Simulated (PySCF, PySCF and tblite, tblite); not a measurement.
# C₅H₈O₃: conformers and averaged spectra, part 2 of 4

PySCF and tblite. Atoms count from 0. The steps go on from the part before.

## 9. DFT optimisation, start 5: PBE0-D3(BJ)/def2-SVP

The job: settings as JSON, then the geometry in Å.

```
{"job": {"kind": "geom", "xc": "PBE0", "basis": "def2-SVP", "d3": "d3bj", "grid": 1, "maxiter": 40}, "charge": 0, "multiplicity": 1}
O     -2.303195    -1.059396     1.464852
C     -2.083692    -0.388170     0.499362
C     -0.782061    -0.333815    -0.256863
C     -0.304593     1.122763    -0.436924
O      0.969505     1.123532    -1.031553
C      1.934719     0.471925    -0.224716
O      1.387574    -0.220621     0.843266
C      0.359033    -1.103094     0.441547
H     -2.861403     0.270312     0.064713
H     -0.973846    -0.748778    -1.252829
H     -0.952967     1.679135    -1.114267
H     -0.275237     1.623138     0.540691
H      2.499513    -0.198473    -0.898011
H      2.617557     1.214582     0.211051
H     -0.009087    -1.567321     1.359407
H      0.770581    -1.876774    -0.221138
```

Output:

```text
step      E/eV     max force
  0    -11434.43471   0.7753
  1    -11434.46442   0.3511
  2    -11434.46573   0.1881
  3    -11434.46788   0.1743
  4    -11434.46600   0.5333
  5    -11434.46986   0.0416
  6    -11434.47025   0.1294
  7    -11434.47075   0.1011
  8    -11434.47098   0.0280
  9    -11434.47102   0.0355
 10    -11434.47108   0.0175
```

It took 65 s on 1 thread of AMD EPYC 9R45, shared host; peak memory 0.61 GiB.

Relaxing gained 0.036 eV and moved the atoms by 0.18 Å on average (rms).

## 10. DFT optimisation, start 6: PBE0-D3(BJ)/def2-SVP

The job: settings as JSON, then the geometry in Å.

```
{"job": {"kind": "geom", "xc": "PBE0", "basis": "def2-SVP", "d3": "d3bj", "grid": 1, "maxiter": 40}, "charge": 0, "multiplicity": 1}
O     -3.157801    -0.188046    -0.224408
C     -1.990849    -0.452052    -0.266929
C     -0.878131     0.471293     0.144059
C     -0.020755    -0.170907     1.260548
O      1.331214     0.198934     1.114655
C      1.893275    -0.339691    -0.044707
O      1.009383    -0.353898    -1.135074
C      0.073447     0.693827    -1.057449
H     -1.628423    -1.428628    -0.642046
H     -1.294209     1.427409     0.468400
H     -0.326989     0.180101     2.245391
H     -0.113797    -1.266456     1.221481
H      2.778969     0.278270    -0.260977
H      2.200023    -1.388257     0.105510
H     -0.470725     0.690657    -2.002703
H      0.587770     1.656387    -0.937161
```

Output:

```text
step      E/eV     max force
  0    -11434.41504   0.5484
  1    -11434.43800   0.6603
  2    -11434.43603   0.4290
  3    -11434.44180   0.0684
  4    -11434.44190   0.0630
  5    -11434.44229   0.0586
  6    -11434.44244   0.0613
  7    -11434.44258   0.0411
  8    -11434.44264   0.0060
```

Run time: 51 s. Hardware: 1 thread of AMD EPYC 9R45, shared host; peak memory 0.61 GiB.

The energy fell by 0.028 eV, and the atoms moved 0.06 Å (root mean square).

## 11. Shieldings, conformer 1: PBE0/pcSseg-1

The job: settings as JSON, then the geometry in Å.

```
{"job": {"xc": "PBE0", "basis": "pcSseg-1", "kind": "nmr", "pop": true}, "charge": 0, "multiplicity": 1}
O      2.615156     1.019194     0.734869
C      2.138926     0.170413     0.029071
C      0.684441     0.087856    -0.332710
C      0.057445    -1.232304     0.137626
O     -1.309189    -1.248513    -0.167995
C     -1.971513    -0.159645     0.397656
O     -1.499300     1.057529    -0.070456
C     -0.137497     1.239795     0.231344
H      2.781586    -0.639829    -0.406588
H      0.614267     0.095302    -1.436633
H      0.518735    -2.101099    -0.355001
H      0.209513    -1.340217     1.232890
H     -3.028548    -0.237902     0.112408
H     -1.872486    -0.202633     1.507702
H      0.017789     1.298383     1.327314
H      0.173076     2.202613    -0.196209
```

Output:

```text
coarse grid: 13648 points
cycle   1  E = -420.2047598064  dE =  1.406e+00  |g| = 1.000e+00  |ddm| = 3.541e+00
cycle   2  E = -419.7353725647  dE =  4.694e-01  |g| = 1.862e+00  |ddm| = 2.462e+00
cycle   3  E = -420.3794379314  dE = -6.441e-01  |g| = 2.407e-01  |ddm| = 1.879e+00
cycle   4  E = -420.3891932781  dE = -9.755e-03  |g| = 9.937e-02  |ddm| = 2.359e-01
cycle   5  E = -420.3908081170  dE = -1.615e-03  |g| = 1.787e-02  |ddm| = 7.638e-02
cycle   6  E = -420.3908699860  dE = -6.187e-05  |g| = 6.342e-03  |ddm| = 2.022e-02
cycle   7  E = -420.3908782157  dE = -8.230e-06  |g| = 1.303e-03  |ddm| = 5.929e-03
final grid: 132640 points
cycle   8  E = -420.4709649228  dE = -1.873e-05  |g| = 1.729e-02  |ddm| = 3.203e-02
cycle   9  E = -420.4708515963  dE =  1.133e-04  |g| = 3.033e-02  |ddm| = 3.195e-02
cycle  10  E = -420.4710164603  dE = -1.649e-04  |g| = 3.600e-03  |ddm| = 2.236e-02
cycle  11  E = -420.4710188230  dE = -2.363e-06  |g| = 3.479e-04  |ddm| = 2.445e-03
cycle  12  E = -420.4710188435  dE = -2.043e-08  |g| = 1.448e-04  |ddm| = 4.764e-04
cycle  13  E = -420.4710188480  dE = -4.538e-09  |g| = 3.045e-05  |ddm| = 1.650e-04
cycle  14  E = -420.4710188482  dE = -1.841e-10  |g| = 7.858e-06  |ddm| = 3.350e-05
converged SCF energy = -420.4710188482

GIAO shielding tensors (ppm)
atom      isotropic    diamagn.    paramagn.     s11        s22        s33       span
  0 O     -377.866     398.796    -776.662  -1050.825   -468.024    385.250   1436.075
  1 C      -19.830     246.746    -266.576   -114.572    -36.044     91.126    205.697
  2 C      134.137     255.057    -120.920    103.901    132.877    165.633     61.732
  3 C      117.741     245.799    -128.058     94.932    106.448    151.842     56.910
  4 O      264.353     396.240    -131.887    177.391    288.825    326.844    149.453
  5 C       89.509     242.772    -153.263     68.018     90.343    110.167     42.149
  6 O      271.852     396.113    -124.261    187.790    296.926    330.839    143.049
  7 C      117.647     244.986    -127.339     92.371    104.439    156.131     63.760
  8 H       21.647      26.971      -5.324     19.264     20.013     25.664      6.400
  9 H       28.697      32.105      -3.408     25.006     28.271     32.813      7.807
 10 H       26.881      29.652      -2.770     23.420     25.267     31.957      8.537
 11 H       28.213      30.625      -2.412     24.575     27.595     32.470      7.895
 12 H       26.333      27.289      -0.955     22.089     25.462     31.449      9.360
 13 H       27.033      29.093      -2.060     22.123     26.977     31.999      9.876
 14 H       27.754      30.825      -3.071     23.530     27.333     32.398      8.868
 15 H       27.183      29.620      -2.437     23.154     26.592     31.804      8.650
```

Wall time 13 s (1 thread of AMD EPYC 9R45, shared host); peak memory 1 GiB.

In short: HOMO -7.66 eV, LUMO -1.07 eV; dipole 1.58 D.

## 12. Single-point energy, conformer 1: PBE0/def2-TZVP

Changed since step 11:

```diff
@@ -1,2 +1,2 @@
-{"job": {"xc": "PBE0", "basis": "pcSseg-1", "kind": "nmr", "pop": true}, "charge": 0, "multiplicity": 1}
+{"job": {"xc": "PBE0", "basis": "def2-TZVP", "kind": "sp"}, "charge": 0, "multiplicity": 1}
 O      2.615156     1.019194     0.734869
```

Output:

```text
coarse grid: 13648 points
cycle   1  E = -420.4951322648  dE =  1.397e+00  |g| = 1.023e+00  |ddm| = 3.044e+00
cycle   2  E = -419.9766771722  dE =  5.185e-01  |g| = 1.947e+00  |ddm| = 3.892e+00
cycle   3  E = -420.6758082779  dE = -6.991e-01  |g| = 2.457e-01  |ddm| = 3.212e+00
cycle   4  E = -420.6855749388  dE = -9.767e-03  |g| = 1.109e-01  |ddm| = 2.543e-01
cycle   5  E = -420.6875773091  dE = -2.002e-03  |g| = 2.043e-02  |ddm| = 1.035e-01
cycle   6  E = -420.6876587504  dE = -8.144e-05  |g| = 6.772e-03  |ddm| = 2.382e-02
cycle   7  E = -420.6876681264  dE = -9.376e-06  |g| = 1.414e-03  |ddm| = 9.901e-03
final grid: 132640 points
cycle   8  E = -420.6781831081  dE = -7.188e-05  |g| = 1.669e-02  |ddm| = 1.025e-01
cycle   9  E = -420.6780771885  dE =  1.059e-04  |g| = 2.934e-02  |ddm| = 2.875e-02
cycle  10  E = -420.6782301408  dE = -1.530e-04  |g| = 3.583e-03  |ddm| = 2.163e-02
cycle  11  E = -420.6782324464  dE = -2.306e-06  |g| = 5.073e-04  |ddm| = 3.167e-03
cycle  12  E = -420.6782324861  dE = -3.970e-08  |g| = 1.935e-04  |ddm| = 6.676e-04
cycle  13  E = -420.6782324942  dE = -8.073e-09  |g| = 4.634e-05  |ddm| = 2.587e-04
cycle  14  E = -420.6782324946  dE = -4.316e-10  |g| = 1.007e-05  |ddm| = 5.552e-05
converged SCF energy = -420.6782324946
```

Run time: 14 s. Hardware: 1 thread of AMD EPYC 9R45, shared host; peak memory 1.1 GiB.

This run: HOMO -7.63 eV, LUMO -1.08 eV; dipole 1.57 D.

## 13. Shieldings, conformer 2: PBE0/pcSseg-1

The job: settings as JSON, then the geometry in Å.

```
{"job": {"xc": "PBE0", "basis": "pcSseg-1", "kind": "nmr", "pop": false}, "charge": 0, "multiplicity": 1}
O      2.992757     0.482866     0.518107
C      1.810021     0.322253     0.664953
C      0.843190     0.129575    -0.478155
C      0.152716    -1.237415    -0.384066
O     -0.731025    -1.274076     0.706478
C     -1.681706    -0.262733     0.630536
O     -1.112850     1.005827     0.642031
C     -0.256469     1.198270    -0.454508
H      1.347440     0.304282     1.683021
H      1.424923     0.198279    -1.410850
H     -0.393785    -1.428205    -1.331515
H      0.878413    -2.051984    -0.245563
H     -2.291775    -0.391105    -0.294381
H     -2.323354    -0.345004     1.517419
H      0.161374     2.211964    -0.369696
H     -0.827471     1.146149    -1.405221
```

Output:

```text
coarse grid: 13648 points
cycle   1  E = -420.2054999331  dE =  1.389e+00  |g| = 9.972e-01  |ddm| = 3.513e+00
cycle   2  E = -419.7685752043  dE =  4.369e-01  |g| = 1.816e+00  |ddm| = 2.263e+00
cycle   3  E = -420.3780047542  dE = -6.094e-01  |g| = 2.435e-01  |ddm| = 1.722e+00
cycle   4  E = -420.3882607554  dE = -1.026e-02  |g| = 9.696e-02  |ddm| = 2.311e-01
cycle   5  E = -420.3898018652  dE = -1.541e-03  |g| = 1.777e-02  |ddm| = 7.107e-02
cycle   6  E = -420.3898618950  dE = -6.003e-05  |g| = 6.780e-03  |ddm| = 1.897e-02
cycle   7  E = -420.3898712087  dE = -9.314e-06  |g| = 1.225e-03  |ddm| = 5.638e-03
final grid: 132640 points
cycle   8  E = -420.4704964112  dE = -1.944e-05  |g| = 1.729e-02  |ddm| = 3.029e-02
cycle   9  E = -420.4703818719  dE =  1.145e-04  |g| = 3.038e-02  |ddm| = 2.941e-02
cycle  10  E = -420.4705483540  dE = -1.665e-04  |g| = 3.597e-03  |ddm| = 2.057e-02
cycle  11  E = -420.4705506527  dE = -2.299e-06  |g| = 3.487e-04  |ddm| = 2.304e-03
cycle  12  E = -420.4705506736  dE = -2.092e-08  |g| = 1.452e-04  |ddm| = 4.680e-04
cycle  13  E = -420.4705506783  dE = -4.651e-09  |g| = 2.730e-05  |ddm| = 1.553e-04
cycle  14  E = -420.4705506784  dE = -1.461e-10  |g| = 6.781e-06  |ddm| = 3.340e-05
converged SCF energy = -420.4705506784

GIAO shielding tensors (ppm)
atom      isotropic    diamagn.    paramagn.     s11        s22        s33       span
  0 O     -386.710     395.693    -782.403  -1053.954   -460.155    353.979   1407.933
  1 C      -24.944     249.394    -274.338   -120.239    -54.308     99.717    219.956
  2 C      133.371     252.254    -118.883    113.295    118.789    168.031     54.736
  3 C      115.408     244.941    -129.533     90.702    102.515    153.008     62.306
  4 O      266.943     396.130    -129.187    178.499    294.157    328.172    149.672
  5 C       88.502     242.020    -153.518     67.616     88.096    109.795     42.180
  6 O      267.010     396.118    -129.107    179.093    293.497    328.440    149.346
  7 C      115.732     244.942    -129.211     90.678    102.501    154.015     63.337
  8 H       20.787      28.409      -7.622     18.301     19.025     25.036      6.734
  9 H       30.042      32.471      -2.429     27.170     28.390     34.566      7.395
 10 H       27.526      29.985      -2.459     23.192     27.017     32.369      9.177
 11 H       27.140      29.227      -2.087     23.297     26.370     31.753      8.456
 12 H       26.657      28.628      -1.971     21.936     26.902     31.134      9.197
 13 H       26.088      27.246      -1.158     21.992     25.278     30.994      9.001
 14 H       27.136      29.217      -2.081     23.259     26.344     31.804      8.544
 15 H       27.526      29.974      -2.448     23.196     27.020     32.362      9.166
```

Run time: 11 s. Hardware: 1 thread of AMD EPYC 9R45, shared host; peak memory 0.99 GiB.

Key values: HOMO -7.25 eV, LUMO -0.78 eV; dipole 3.19 D.

## 14. Single-point energy, conformer 2: PBE0/def2-TZVP

Changed since step 13:

```diff
@@ -1,2 +1,2 @@
-{"job": {"xc": "PBE0", "basis": "pcSseg-1", "kind": "nmr", "pop": false}, "charge": 0, "multiplicity": 1}
+{"job": {"xc": "PBE0", "basis": "def2-TZVP", "kind": "sp"}, "charge": 0, "multiplicity": 1}
 O      2.992757     0.482866     0.518107
```

Output:

```text
coarse grid: 13648 points
cycle   1  E = -420.4955432751  dE =  1.380e+00  |g| = 1.019e+00  |ddm| = 3.074e+00
cycle   2  E = -420.0166025203  dE =  4.789e-01  |g| = 1.893e+00  |ddm| = 4.409e+00
cycle   3  E = -420.6737541988  dE = -6.572e-01  |g| = 2.485e-01  |ddm| = 3.683e+00
cycle   4  E = -420.6840272899  dE = -1.027e-02  |g| = 1.083e-01  |ddm| = 2.604e-01
cycle   5  E = -420.6859591644  dE = -1.932e-03  |g| = 1.987e-02  |ddm| = 1.039e-01
cycle   6  E = -420.6860341504  dE = -7.499e-05  |g| = 7.173e-03  |ddm| = 2.125e-02
cycle   7  E = -420.6860445241  dE = -1.037e-05  |g| = 1.290e-03  |ddm| = 1.042e-02
cycle   8  E = -420.6860448516  dE = -3.275e-07  |g| = 3.490e-04  |ddm| = 2.763e-03
final grid: 132640 points
cycle   9  E = -420.6769767018  dE = -8.116e-05  |g| = 1.538e-02  |ddm| = 1.143e-01
cycle  10  E = -420.6768968642  dE =  7.984e-05  |g| = 2.602e-02  |ddm| = 2.435e-02
cycle  11  E = -420.6770162473  dE = -1.194e-04  |g| = 3.405e-03  |ddm| = 1.909e-02
cycle  12  E = -420.6770182769  dE = -2.030e-06  |g| = 5.774e-04  |ddm| = 3.677e-03
cycle  13  E = -420.6770183289  dE = -5.195e-08  |g| = 1.951e-04  |ddm| = 6.517e-04
cycle  14  E = -420.6770183371  dE = -8.232e-09  |g| = 4.438e-05  |ddm| = 2.801e-04
cycle  15  E = -420.6770183375  dE = -4.077e-10  |g| = 8.885e-06  |ddm| = 5.722e-05
converged SCF energy = -420.6770183375
```

Wall time 13 s (1 thread of AMD EPYC 9R45, shared host); peak memory 1.1 GiB.

This run: HOMO -7.25 eV, LUMO -0.81 eV; dipole 3.16 D.

## 15. Shieldings, conformer 3: PBE0/pcSseg-1

The job: settings as JSON, then the geometry in Å.

```
{"job": {"xc": "PBE0", "basis": "pcSseg-1", "kind": "nmr", "pop": false}, "charge": 0, "multiplicity": 1}
O      3.187426    -0.005794    -0.130609
C      2.061058     0.001960    -0.545710
C      0.826405    -0.030599     0.311202
C     -0.015177     1.235694     0.100570
O     -1.246605     1.133711     0.760597
C     -1.956553     0.009776     0.355970
O     -1.282450    -1.173145     0.632230
C     -0.052473    -1.239702    -0.035172
H      1.859206     0.039383    -1.651615
H      1.137337    -0.091386     1.364917
H      0.499143     2.121036     0.500300
H     -0.175544     1.397431    -0.987891
H     -2.897586    -0.007264     0.920756
H     -2.170336     0.073915    -0.737312
H     -0.214188    -1.276862    -1.134827
H      0.432739    -2.179206     0.265183
```

Output:

```text
coarse grid: 13648 points
cycle   1  E = -420.1976718990  dE =  1.409e+00  |g| = 1.008e+00  |ddm| = 3.531e+00
cycle   2  E = -419.6978562887  dE =  4.998e-01  |g| = 1.908e+00  |ddm| = 2.428e+00
cycle   3  E = -420.3756481454  dE = -6.778e-01  |g| = 2.386e-01  |ddm| = 1.850e+00
cycle   4  E = -420.3851731516  dE = -9.525e-03  |g| = 1.032e-01  |ddm| = 2.292e-01
cycle   5  E = -420.3869232072  dE = -1.750e-03  |g| = 1.825e-02  |ddm| = 7.523e-02
cycle   6  E = -420.3869878336  dE = -6.463e-05  |g| = 6.485e-03  |ddm| = 1.996e-02
cycle   7  E = -420.3869964025  dE = -8.569e-06  |g| = 1.374e-03  |ddm| = 6.222e-03
final grid: 132640 points
cycle   8  E = -420.4680962695  dE = -1.289e-05  |g| = 1.771e-02  |ddm| = 3.029e-02
cycle   9  E = -420.4679684503  dE =  1.278e-04  |g| = 3.179e-02  |ddm| = 3.100e-02
cycle  10  E = -420.4681501482  dE = -1.817e-04  |g| = 3.659e-03  |ddm| = 2.229e-02
cycle  11  E = -420.4681525777  dE = -2.430e-06  |g| = 3.598e-04  |ddm| = 2.381e-03
cycle  12  E = -420.4681526009  dE = -2.318e-08  |g| = 1.330e-04  |ddm| = 4.891e-04
cycle  13  E = -420.4681526047  dE = -3.824e-09  |g| = 3.237e-05  |ddm| = 1.500e-04
cycle  14  E = -420.4681526049  dE = -2.178e-10  |g| = 7.086e-06  |ddm| = 3.855e-05
converged SCF energy = -420.4681526049

GIAO shielding tensors (ppm)
atom      isotropic    diamagn.    paramagn.     s11        s22        s33       span
  0 O     -408.330     395.417    -803.748  -1089.452   -480.682    345.143   1434.595
  1 C      -18.378     249.308    -267.686   -115.039    -27.828     87.732    202.771
  2 C      133.450     252.606    -119.156    106.911    119.150    174.289     67.379
  3 C      119.511     245.479    -125.968     94.279    108.090    156.163     61.885
  4 O      276.948     395.463    -118.515    194.265    294.650    341.930    147.665
  5 C       90.046     243.480    -153.434     69.102     90.972    110.064     40.962
  6 O      277.195     395.440    -118.246    194.141    294.912    342.531    148.391
  7 C      119.426     245.454    -126.028     94.028    108.219    156.031     62.003
  8 H       21.919      28.105      -6.187     19.594     20.490     25.672      6.078
  9 H       28.660      32.104      -3.444     26.620     27.072     32.289      5.669
 10 H       27.361      29.195      -1.834     23.444     26.506     32.133      8.689
 11 H       27.639      30.297      -2.658     23.864     26.653     32.399      8.534
 12 H       26.314      27.186      -0.872     22.296     25.266     31.381      9.085
 13 H       26.860      29.132      -2.272     22.097     26.818     31.665      9.568
 14 H       27.603      30.291      -2.687     23.843     26.561     32.405      8.562
 15 H       27.339      29.165      -1.826     23.446     26.461     32.110      8.664
```

Wall time 11 s (1 thread of AMD EPYC 9R45, shared host); peak memory 1 GiB.

This run: HOMO -7.60 eV, LUMO -1.16 eV; dipole 2.53 D.

## 16. Single-point energy, conformer 3: PBE0/def2-TZVP

Changed since step 15:

```diff
@@ -1,2 +1,2 @@
-{"job": {"xc": "PBE0", "basis": "pcSseg-1", "kind": "nmr", "pop": false}, "charge": 0, "multiplicity": 1}
+{"job": {"xc": "PBE0", "basis": "def2-TZVP", "kind": "sp"}, "charge": 0, "multiplicity": 1}
 O      3.187426    -0.005794    -0.130609
```

Output:

```text
coarse grid: 13648 points
cycle   1  E = -420.4911268830  dE =  1.398e+00  |g| = 1.029e+00  |ddm| = 3.062e+00
cycle   2  E = -419.9401480840  dE =  5.510e-01  |g| = 1.993e+00  |ddm| = 3.554e+00
cycle   3  E = -420.6740901599  dE = -7.339e-01  |g| = 2.437e-01  |ddm| = 2.863e+00
cycle   4  E = -420.6836524502  dE = -9.562e-03  |g| = 1.143e-01  |ddm| = 2.423e-01
cycle   5  E = -420.6857902192  dE = -2.138e-03  |g| = 2.085e-02  |ddm| = 9.912e-02
cycle   6  E = -420.6858761523  dE = -8.593e-05  |g| = 6.847e-03  |ddm| = 2.488e-02
cycle   7  E = -420.6858856758  dE = -9.523e-06  |g| = 1.480e-03  |ddm| = 9.969e-03
final grid: 132640 points
cycle   8  E = -420.6766817254  dE = -7.299e-05  |g| = 1.693e-02  |ddm| = 1.217e-01
cycle   9  E = -420.6765667820  dE =  1.149e-04  |g| = 3.025e-02  |ddm| = 2.708e-02
cycle  10  E = -420.6767298195  dE = -1.630e-04  |g| = 3.687e-03  |ddm| = 2.150e-02
cycle  11  E = -420.6767322653  dE = -2.446e-06  |g| = 5.130e-04  |ddm| = 3.281e-03
cycle  12  E = -420.6767323060  dE = -4.070e-08  |g| = 1.932e-04  |ddm| = 6.739e-04
cycle  13  E = -420.6767323141  dE = -8.124e-09  |g| = 4.752e-05  |ddm| = 2.393e-04
cycle  14  E = -420.6767323145  dE = -4.725e-10  |g| = 1.021e-05  |ddm| = 5.787e-05
converged SCF energy = -420.6767323145
```

Wall time 13 s (1 thread of AMD EPYC 9R45, shared host); peak memory 1.1 GiB.

This run: HOMO -7.59 eV, LUMO -1.17 eV; dipole 2.50 D.

## 17. Shieldings, conformer 4: PBE0/pcSseg-1

The job: settings as JSON, then the geometry in Å.

```
{"job": {"xc": "PBE0", "basis": "pcSseg-1", "kind": "nmr", "pop": false}, "charge": 0, "multiplicity": 1}
O      2.114924     1.034989     1.371974
C      1.907901     0.035462     0.741316
C      0.869387    -0.107178    -0.346520
C     -0.072655    -1.276704    -0.031409
O     -1.004361    -0.851578     0.924472
C     -1.867933     0.143754     0.433064
O     -1.347641     0.791231    -0.676785
C      0.002794     1.152845    -0.501028
H      2.505089    -0.896506     0.930270
H      1.427680    -0.348063    -1.270571
H     -0.562770    -1.628411    -0.957232
H      0.471556    -2.128219     0.405755
H     -2.831332    -0.291958     0.110120
H     -2.039917     0.843237     1.275217
H      0.132076     1.794035     0.390470
H      0.287604     1.742010    -1.382107
```

Output:

```text
coarse grid: 13648 points
cycle   1  E = -420.2000522120  dE =  1.386e+00  |g| = 9.955e-01  |ddm| = 3.541e+00
cycle   2  E = -419.7412714291  dE =  4.588e-01  |g| = 1.843e+00  |ddm| = 2.391e+00
cycle   3  E = -420.3714237948  dE = -6.302e-01  |g| = 2.526e-01  |ddm| = 1.846e+00
cycle   4  E = -420.3823295085  dE = -1.091e-02  |g| = 9.551e-02  |ddm| = 2.323e-01
cycle   5  E = -420.3838188589  dE = -1.489e-03  |g| = 1.584e-02  |ddm| = 6.681e-02
cycle   6  E = -420.3838643965  dE = -4.554e-05  |g| = 6.322e-03  |ddm| = 1.781e-02
cycle   7  E = -420.3838726223  dE = -8.226e-06  |g| = 1.248e-03  |ddm| = 5.514e-03
final grid: 132640 points
cycle   8  E = -420.4640309386  dE = -1.314e-05  |g| = 1.700e-02  |ddm| = 2.652e-02
cycle   9  E = -420.4639263441  dE =  1.046e-04  |g| = 2.936e-02  |ddm| = 2.978e-02
cycle  10  E = -420.4640803602  dE = -1.540e-04  |g| = 3.700e-03  |ddm| = 2.101e-02
cycle  11  E = -420.4640828493  dE = -2.489e-06  |g| = 2.860e-04  |ddm| = 2.476e-03
cycle  12  E = -420.4640828625  dE = -1.316e-08  |g| = 1.415e-04  |ddm| = 3.963e-04
cycle  13  E = -420.4640828668  dE = -4.316e-09  |g| = 1.896e-05  |ddm| = 1.376e-04
cycle  14  E = -420.4640828669  dE = -7.060e-11  |g| = 6.415e-06  |ddm| = 2.306e-05
converged SCF energy = -420.4640828669

GIAO shielding tensors (ppm)
atom      isotropic    diamagn.    paramagn.     s11        s22        s33       span
  0 O     -362.866     399.630    -762.495   -991.170   -467.402    369.975   1361.145
  1 C      -20.723     247.702    -268.425   -116.556    -28.148     82.536    199.092
  2 C      130.780     255.264    -124.484    105.802    136.013    150.523     44.721
  3 C      127.473     245.843    -118.371    102.233    115.888    164.296     62.063
  4 O      293.211     398.262    -105.051    256.673    270.926    352.034     95.361
  5 C       89.946     240.307    -150.361     72.420     85.871    111.548     39.129
  6 O      298.651     396.103     -97.452    259.685    296.480    339.788     80.102
  7 C      124.942     244.909    -119.967     98.807    105.700    170.319     71.511
  8 H       21.560      27.366      -5.806     19.290     20.217     25.172      5.882
  9 H       29.042      32.054      -3.012     25.011     27.690     34.424      9.413
 10 H       27.316      30.464      -3.149     23.697     25.510     32.739      9.041
 11 H       27.376      30.007      -2.631     23.352     26.458     32.318      8.966
 12 H       26.312      27.615      -1.303     21.464     25.497     31.974     10.510
 13 H       26.438      28.284      -1.846     22.131     25.465     31.717      9.586
 14 H       26.951      30.316      -3.366     22.016     26.229     32.606     10.590
 15 H       27.535      29.366      -1.831     23.641     26.278     32.685      9.044
```

It took 12 s on 1 thread of AMD EPYC 9R45, shared host; peak memory 0.99 GiB.

This run: HOMO -7.46 eV, LUMO -0.86 eV; dipole 2.49 D.

(Continued in part 3 of 4.)
